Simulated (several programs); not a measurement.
## SbSI (Janus 2H monolayer) from semi-empirical methods to plane-wave DFT

SbSI as a Janus 2H monolayer, relaxed with r2SCAN in the unnamed code, was computed with several methods. In-plane lattice: a = 3.954 Å, b = 3.954 Å, γ = 120.0°; thickness between the outer nuclei 3.74 Å. Around Sb lie 3 S at 2.71 Å and 3 I at 3.22 Å; around S lie 3 Sb at 2.71 Å; around I lie 3 Sb at 3.22 Å. Computed, not measured; no magnetism was allowed, and whether the structure is a known phase isn't checked.

```yaml
crystal:
  lattice:
    - [3.95401, 0.00000, 0.00000]
    - [-1.97701, 3.42428, 0.00000]
    - [0.00000, 0.00000, 30.58977]
  atoms:
    - { symbol: Sb, position: [0.33333, 0.66667, 0.30309] }
    - { symbol: S, position: [0.66667, 0.33333, 0.35087] }
    - { symbol: I, position: [0.66667, 0.33333, 0.22869] }
```
Two periodic directions, a and b.

Gaps and times are for a single point on this cell. Times are rough, from shared hosts (AMD EPYC 9R45 96-Core Processor; Intel Xeon Platinum 8375C CPU @ 2.90GHz), and each method has its own mesh and cell size. PM6 (MOPAC), PM7 (MOPAC), GFN1-xTB (tblite), GFN2-xTB (tblite) treat a cluster of cells at its zone centre, which samples few k points: where these miss a band edge, the gap comes out too large for that reason alone. Gaps from k meshes are read at a limited set of points (mesh, symmetry points, PBE's band edges), so each method's own least gap may be somewhat smaller. xTB and the PM methods were fitted mostly to molecules, and can miss a solid's gap by electronvolts. Minimal bases can be far off for gaps. Times of the plane-wave ladder aren't listed, since it ran on unlike processors and cards. GLLB-SC's gap includes the derivative discontinuity. d marks a direct gap, i an indirect one (no mark: not told apart), a dash a value that wasn't computed or didn't pass its checks.

```tsv
method	kind	gap (eV)	atoms computed	processor time
PM7 (MOPAC)	semi-empirical	5.39	cluster	–
GFN1-xTB (tblite)	tight binding	2.46	cluster	–
GFN2-xTB (tblite)	tight binding	1.36	cluster	–
PM6 (MOPAC)	semi-empirical	4.82	cluster	–
PBE/single zeta (GPAW)	small basis	1.46 i	3	–
light PBE (260 eV and a coarse mesh)	light plane-wave	1.15 i	3	6.9 s
LDA	semilocal	1.05 i	3	–
PBE	semilocal	1.15 i	3	–
PBE+SOC	semilocal	0.82 i	3	–
r2SCAN	semilocal	1.36 i	3	–
GLLB-SC (GPAW)	model potential	2.11	3	–
PBE0	hybrid	2.32 i	3	–
LC-ωPBE	hybrid	5.74 i	3	–
HSE06	hybrid	1.69 i	3	–
Hartree-Fock	exact exchange	6.22 i	3	–
HSE06+SOC	hybrid	1.33 i	3	–
```

Against HSE06 (1.69 eV) and with closed or daggered gaps left aside, the nearest gap at the points sampled is that of PBE/single zeta (GPAW) (-0.23 eV) and the farthest that of Hartree-Fock (+4.53 eV). HSE06 is only a yardstick of convenience, and nearness to it can be luck.

Only the rows marked +SOC include spin-orbit coupling.
